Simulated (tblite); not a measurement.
# C₄H₁₃P₂Si−: metal-cation adducts

Computed with tblite 0.8.0 and PySCF 2.14.0 and routines of our own; the level stands in each step. Atoms count from 0.

## 1. The starting structure

20 atoms, charge -1, multiplicity 1; geometry from: start built from the parent or by distance geometry.

## 2. Relaxing the molecule with GFN2-xTB

What the job is given:

```
{"job": {"kind": "relax", "xc": "GFN2-xTB", "basis": "xTB"}, "charge": -1, "multiplicity": 1}
C     -2.566300    -0.909600    -1.312500
Si    -1.435800     0.036300    -0.225300
C     -2.311300     1.183700     0.923200
P     -0.162500    -1.378800     0.975000
C      1.389300    -0.329300     1.110700
C      2.369500    -0.632800    -0.035900
P      3.894600     0.442100     0.064600
H     -3.274000    -1.501100    -0.722600
H     -3.159700    -0.223600    -1.927100
H     -2.047400    -1.575400    -1.975400
H     -0.474900     0.795800    -1.040700
H     -1.643200     1.745400     1.553700
H     -2.921400     1.919400     0.359500
H     -3.015300     0.653200     1.565800
H      1.853300    -0.524900     2.068400
H      1.130700     0.742500     1.141500
H      1.922400    -0.463400    -1.005900
H      2.696100    -1.690500     0.010700
H      3.294000     1.644800    -0.361700
H      4.451800     0.087600    -1.172000
```

On the command line:

```bash
$ OMP_NUM_THREADS=1 python redox_run.py task.json out
```

One launch serves the whole session: the jobs run in the order shown.

**Question.** How long does this first job take on 1 thread of Intel Xeon Platinum 8259CL at 2.50GHz, shared host?

About 7.2 s.
